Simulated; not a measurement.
**W2O5F: band edges up the ladder**

Aim: the gap, band edges and levels at named points of W2O5F.

Program: an electronic-structure code. Level of theory: DFT PBEsol, scalar-relativistic, plane waves, PAW. These are calculated values, not measurements.

That is the level of the relaxation; later steps name their own.

**1. The starting structure**

It takes space group Fmm2 (No. 42, orthorhombic). The conventional cell has a = 7.552 Å, b = 10.681 Å, c = 10.681 Å, α = 90.00°, β = 90.00°, γ = 90.00°. W (site symmetry mm2) is surrounded by 4 O at 1.89 Å and 2 F at 1.89 Å. W (site symmetry m) has 1 F at 1.89 Å and 5 O at 1.89 Å as nearest neighbours. Around W (site symmetry mm2) lie 6 O at 1.89 Å. F (site symmetry m) is surrounded by 2 W at 1.89 Å. O (site symmetry m) is surrounded by 2 W at 1.89 Å. Only part of the 9 independent sites is listed.

As a file:

```xyz
16
Lattice="-3.7762 3.7762 3.7762 3.7762 -3.7762 3.7762 3.7762 3.7762 -3.7762" Properties=species:S:1:pos:R:3 pbc="T T T"
W     0.0000    0.0000    0.0000
W     0.0000    0.0000    3.7762
W     0.0000    3.7762    0.0000
W     3.7762    0.0000    0.0000
F     0.0000    0.0000    1.8881
O     0.0000    0.0000    5.6644
O     0.0000    3.7762    1.8881
O     3.7762    0.0000    1.8881
F     0.0000    1.8881    0.0000
O     0.0000    1.8881    3.7762
O     0.0000    5.6644    0.0000
O     3.7762    1.8881    0.0000
O     1.8881    0.0000    0.0000
O     1.8881    0.0000    3.7762
O     1.8881    3.7762    0.0000
O     5.6644    0.0000    0.0000
```

**2. Probe: one point at the start**

input.yaml

```yaml
crystal:
  lattice:
    - [-3.77623798, 3.77623798, 3.77623798]
    - [3.77623798, -3.77623798, 3.77623798]
    - [3.77623798, 3.77623798, -3.77623798]
  atoms:
    - { symbol: W, position: [0.0, 0.0, 0.0] }
    - { symbol: W, position: [0.5, 0.5, 0.0] }
    - { symbol: W, position: [0.5, 0.0, 0.5] }
    - { symbol: W, position: [0.0, 0.5, 0.5] }
    - { symbol: F, position: [0.25, 0.25, 0.0] }
    - { symbol: O, position: [0.75, 0.75, 0.0] }
    - { symbol: O, position: [0.75, 0.25, 0.5] }
    - { symbol: O, position: [0.25, 0.75, 0.5] }
    - { symbol: F, position: [0.25, 0.0, 0.25] }
    - { symbol: O, position: [0.75, 0.5, 0.25] }
    - { symbol: O, position: [0.75, 0.0, 0.75] }
    - { symbol: O, position: [0.25, 0.5, 0.75] }
    - { symbol: O, position: [0.0, 0.25, 0.25] }
    - { symbol: O, position: [0.5, 0.75, 0.25] }
    - { symbol: O, position: [0.5, 0.25, 0.75] }
    - { symbol: O, position: [0.0, 0.75, 0.75] }
basis:
  ecutwfc: 420
kpoints:
  mp_grid: { grid: [4, 4, 4] }
hamiltonian:
  xc: pbesol
scf:
  occupations: { method: gaussian, width: 0.1 }
output:
  forces: true
  stress: true
  eigenvalues: true
```

Run with:

```sh
$ dft run input.yaml --threads 4 --pin off --max-ram 10240MiB --backend cpu --events-out ev --progress --plain --runs-dir out
```

The program printed (excerpt; [...] marks lines left out):

```text
Warning: RAYON_NUM_THREADS=4 ignored (pool sized by the plan → 4); use --threads N
[...]
Pseudopotentials: kind: paw
Pseudopotential: W, paw, valence charge 14, recommended cutoff 420 eV (normal), W.paw
Pseudopotential: F, paw, valence charge 7, recommended cutoff 420 eV (normal), F.paw
Pseudopotential: O, paw, valence charge 6, recommended cutoff 420 eV (normal), O.paw
Functional definition: PBEsol
[...]
Crystal: 16 atoms, lattice volume = 215.396 Å³
Basis set: ecut = 420 eV, 4189 PW (Γ), exchange–correlation on 90×90×90 points (8 copies of the dense FFT grid, shifted against one another)
Bands: 81, of which v1, the nominal top of the filled ones, is band 65 counted from 1 (64 counted from 0)
Symmetry: 4 space group operations
[...]
Entropy (-TS):   -0.013249 eV (-0.828 meV/atom)
Fermi energy:    8.177082 eV
[...]
--- Forces (eV/Å), atoms counted from 1 ---
  atom   1  W      0.00000000    -5.75117294    -5.75117294
  atom   2  W      0.00000000    -0.01353213     5.32807355
  atom   3  W      0.00000000     5.32807355    -0.01353213
  atom   4  W      0.00000000     0.04459635     0.04459635
  atom   5  F      0.00000000     0.29975467    -0.28248224
  atom   6  O      0.00000000     0.42456840     0.71963078
  atom   7  O      0.00000000    -0.40902651    -0.64348082
  atom   8  O      0.00000000    -0.39225891     0.60559237
[...]
--- Stress (GPa, compression-positive) ---
        3.661822       0.000000      -0.000000
        0.000000       9.932254      -0.275124
       -0.000000      -0.275124       9.932254
  P = ⅓ Tr σ = 7.8421 GPa (78.421 kbar)
--- Band table (eV; the first three rows and the last of 18) ---
[...]
```

It took 8.2 s on 4 threads of Intel Xeon at 2.70GHz, shared host; peak memory 0.8 GiB.

From the probe: pressure 7.8 GPa, largest force 8.13 eV/Å, gap on this mesh none (metal). Stress or forces are large, so a loose relaxation on a coarse mesh comes first.

[end of part 1 of 4]
